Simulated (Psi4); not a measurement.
**GaHOF (SMILES [OH][Ga][F]) at UM06-L/def2-TZVP (sweep point 4)**

What is the vertical ionisation energy of GaHOF at UM06-L/def2-TZVP (sweep point 4)? The job is set up through a Python script.

Program for the calculation: Psi4 1.11.

4 further runs of the same task are left out: 4 set aside as unsound or not needed.

## Step 1: The molecule

GaHOF: 4 atoms, total charge 0, spin state doublet. As SMILES, `[OH][Ga][F]`. Geometry: relaxed at PBE0-D4/def2-TZVP.

Bond lengths: O1–Ga2 1.795 Å, Ga2–F3 1.759 Å, O1–H4 0.961 Å. Angles: O1–Ga2–F3 114.7°, Ga2–O1–H4 113.8°.

## Step 2: A single-point energy at UM06-L/def2-TZVP (sweep point 4)

Contents of calc.py:

```python
import psi4

psi4.set_memory(1600000000)
psi4.set_num_threads(1)
psi4.set_output_file('psi4.out', False)

molecule = psi4.geometry("""
0 2
O     -1.75461071     0.11565124    -0.62984572
Ga     1.51631624     0.40496831     0.22185385
F      2.74029185    -2.16940559     1.93318983
H     -2.39692862     1.53502453    -1.56355940
units bohr
symmetry c1
""")

psi4.set_options({
    'basis': 'def2-TZVP',
    'reference': 'uks',
    'puream': True,
    'scf_type': 'pk',
    'dft_radial_points': 50,
    'dft_spherical_points': 194,
    'maxiter': 100,
})

E = psi4.energy("m06-l", molecule=molecule)
print(f'total energy {E:.8f} hartree = {E * 27.211386:.5f} eV')
for k, v in sorted(psi4.core.scalar_variables().items()):
    print(f'{k:45s} {v:18.10f}')
```

Launch:

```sh
$ python calc.py
```

psi4.out:

```text
[...]
  Running in c1 symmetry.
[...]
  Nuclear repulsion =  182.368867515126112
[...]
  Multiplicity = 2
[...]
  Nalpha       = 25
  Nbeta        = 24
[...]
    Number of basis functions: 116
[...]
   @UKS iter   1: -2098.64019148805710   -1.58201e+00   2.84322e-02 ADIIS/DIIS
[...]
   @UKS iter  12: -2100.57036382225851   -1.19380e-08   2.53231e-07 DIIS
[...]
   @S^2 Observed:                7.522406249E-01
[...]
    Orbital Energies [Eh]
    ---------------------
    Alpha Occupied:
       1A   -371.849841     2A    -45.799794     3A    -40.461001
       4A    -40.458519     5A    -40.456887     6A    -24.451618
       7A    -18.983139     8A     -5.514690     9A     -3.753418
      10A     -3.747140    11A     -3.743123    12A     -1.112366
      13A     -0.981420    14A     -0.768370    15A     -0.768226
      16A     -0.765536    17A     -0.760098    18A     -0.759209
      19A     -0.475856    20A     -0.401775    21A     -0.350513
      22A     -0.344169    23A     -0.339132    24A     -0.298780
      25A     -0.211701
    Alpha Virtual:
[...]
  @UKS Final Energy: -2100.57036382225851
   => Energetics <=
    Nuclear Repulsion Energy =            182.3688675151261123
    One-Electron Energy =               -3292.7511717961529030
    Two-Electron Energy =                1104.3766913109600409
    DFT Exchange-Correlation Energy =     -94.5647508521919633
    Empirical Dispersion Energy =           0.0000000000000000
    VV10 Nonlocal Energy =                  0.0000000000000000
    Total Energy =                      -2100.5703638222585141
[...]
 Multipole Moments:
 ------------------------------------------------------------------------------------
     Multipole            Electronic (a.u.)      Nuclear  (a.u.)        Total (a.u.)
 ------------------------------------------------------------------------------------
 L = 1.  Multiply by 2.5417464519 to convert [e a0] to [Debye]
 Dipole X            :          3.5448380           -3.6501635           -0.1053255
 Dipole Y            :          0.9774304            0.1154909            1.0929213
 Dipole Z            :          0.5784136           -1.1780786           -0.5996650
 Magnitude           :                                                    1.2510669
[...]
```

On the terminal:

```text
total energy -2100.57036382 hartree = -57159.43099 eV
CURRENT ENERGY                                  -2100.5703638223
CURRENT REFERENCE ENERGY                        -2100.5703638223
DD SOLVATION ENERGY                                 0.0000000000
DFT FUNCTIONAL TOTAL ENERGY                     -2100.5703638223
DFT TOTAL ENERGY                                -2100.5703638223
DFT VV10 ENERGY                                     0.0000000000
DFT XC ENERGY                                     -94.5647508522
GRID ELECTRONS ALPHA                               24.9999119674
GRID ELECTRONS BETA                                23.9999176780
GRID ELECTRONS TOTAL                               48.9998296454
NUCLEAR REPULSION ENERGY                          182.3688675151
ONE-ELECTRON ENERGY                             -3292.7511717962
PCM POLARIZATION ENERGY                             0.0000000000
PE ENERGY                                           0.0000000000
SCF ITERATION ENERGY                            -2100.5703638223
SCF ITERATIONS                                     12.0000000000
SCF TOTAL ENERGY                                -2100.5703638223
TWO-ELECTRON ENERGY                              1104.3766913110
XC GRID RADIAL POINTS                              50.0000000000
XC GRID SPHERICAL POINTS                          194.0000000000
XC GRID TOTAL POINTS                            37869.0000000000
```

Run time: 7.2 s. Hardware: 1 thread of Intel Xeon 6975P-C (Granite Rapids), shared host; peak memory 0.65 GiB.

## Step 3: The singlet cation, same level

Contents of run.py:

```python
import psi4

psi4.set_memory(1600000000)
psi4.set_num_threads(1)
psi4.set_output_file('output.dat', False)

m = psi4.geometry("""
1 1
O     -1.75461071     0.11565124    -0.62984572
Ga     1.51631624     0.40496831     0.22185385
F      2.74029185    -2.16940559     1.93318983
H     -2.39692862     1.53502453    -1.56355940
units au
symmetry c1
""")

psi4.set_options({
    'basis': 'def2-TZVP',
    'puream': True,
    'scf_type': 'pk',
    'dft_radial_points': 50,
    'dft_spherical_points': 194,
})

energy_value = psi4.energy("m06-l")
print(f'm06-l energy: {energy_value:.10f} Eh')
```

Launch:

```sh
$ python run.py
```

output.dat:

```text
[...]
  Running in c1 symmetry.
[...]
  Nuclear repulsion =  182.368867515126112
[...]
  Multiplicity = 1
[...]
  Nalpha       = 24
  Nbeta        = 24
[...]
    Number of basis functions: 116
[...]
   @RKS iter   1: -2098.48544926498835   -1.42727e+00   2.77061e-02 ADIIS/DIIS
[...]
   @RKS iter  12: -2100.23412858624397   -2.08775e-08   2.31772e-07 DIIS
[...]
    Orbital Energies [Eh]
    ---------------------
    Doubly Occupied:
       1A   -372.176438     2A    -46.124130     3A    -40.785260
       4A    -40.783923     5A    -40.780145     6A    -24.725048
       7A    -19.265683     8A     -5.837358     9A     -4.074561
      10A     -4.071949    11A     -4.063370    12A     -1.367604
      13A     -1.240543    14A     -1.089182    15A     -1.088865
      16A     -1.083163    17A     -1.077121    18A     -1.075477
      19A     -0.735145    20A     -0.657949    21A     -0.604784
      22A     -0.594551    23A     -0.590259    24A     -0.553185
[...]
  @RKS Final Energy: -2100.23412858624397
   => Energetics <=
    Nuclear Repulsion Energy =            182.3688675151261123
    One-Electron Energy =               -3278.1495043659688235
    Two-Electron Energy =                1089.7904360706252191
    DFT Exchange-Correlation Energy =     -94.2439278060265337
    Empirical Dispersion Energy =           0.0000000000000000
    VV10 Nonlocal Energy =                  0.0000000000000000
    Total Energy =                      -2100.2341285862439690
[...]
 Multipole Moments:
 ------------------------------------------------------------------------------------
     Multipole            Electronic (a.u.)      Nuclear  (a.u.)        Total (a.u.)
 ------------------------------------------------------------------------------------
 L = 1.  Multiply by 2.5417464519 to convert [e a0] to [Debye]
 Dipole X            :          3.6762715           -3.6501635            0.0261080
 Dipole Y            :          1.6800167            0.1154909            1.7955075
 Dipole Z            :          0.2539308           -1.1780786           -0.9241478
 Magnitude           :                                                    2.0195490
[...]
```

Standard output:

```text
m06-l energy: -2100.2341285862 Eh
```

Wall time 5.7 s (1 thread of Intel Xeon 6975P-C (Granite Rapids), shared host); peak memory 0.65 GiB.

## Step 4: Results

At UM06-L/def2-TZVP (sweep point 4):

| quantity | value |
| --- | --- |
| doublet GaHOF: total energy | -2100.57036 Eh |
| doublet GaHOF: dipole moment | 3.18 D |
| doublet GaHOF: HOMO energy (highest over α and β) | -5.76 eV |
| doublet GaHOF: LUMO energy (lowest over α and β) | -4.72 eV |
| doublet GaHOF: ⟨S²⟩ | 0.752 |
| singlet cation: total energy | -2100.23413 Eh |
| singlet cation: HOMO energy | -15.05 eV |
| singlet cation: LUMO energy | -12.65 eV |
| singlet cation: HOMO–LUMO gap | 2.40 eV |
| vertical ionisation energy (to the singlet cation) | 9.149 eV |

**Reading.** Removing an electron at fixed nuclei costs 9.15 eV (211 kcal/mol). Only the singlet of the ionised species was computed; a triplet could lie lower.
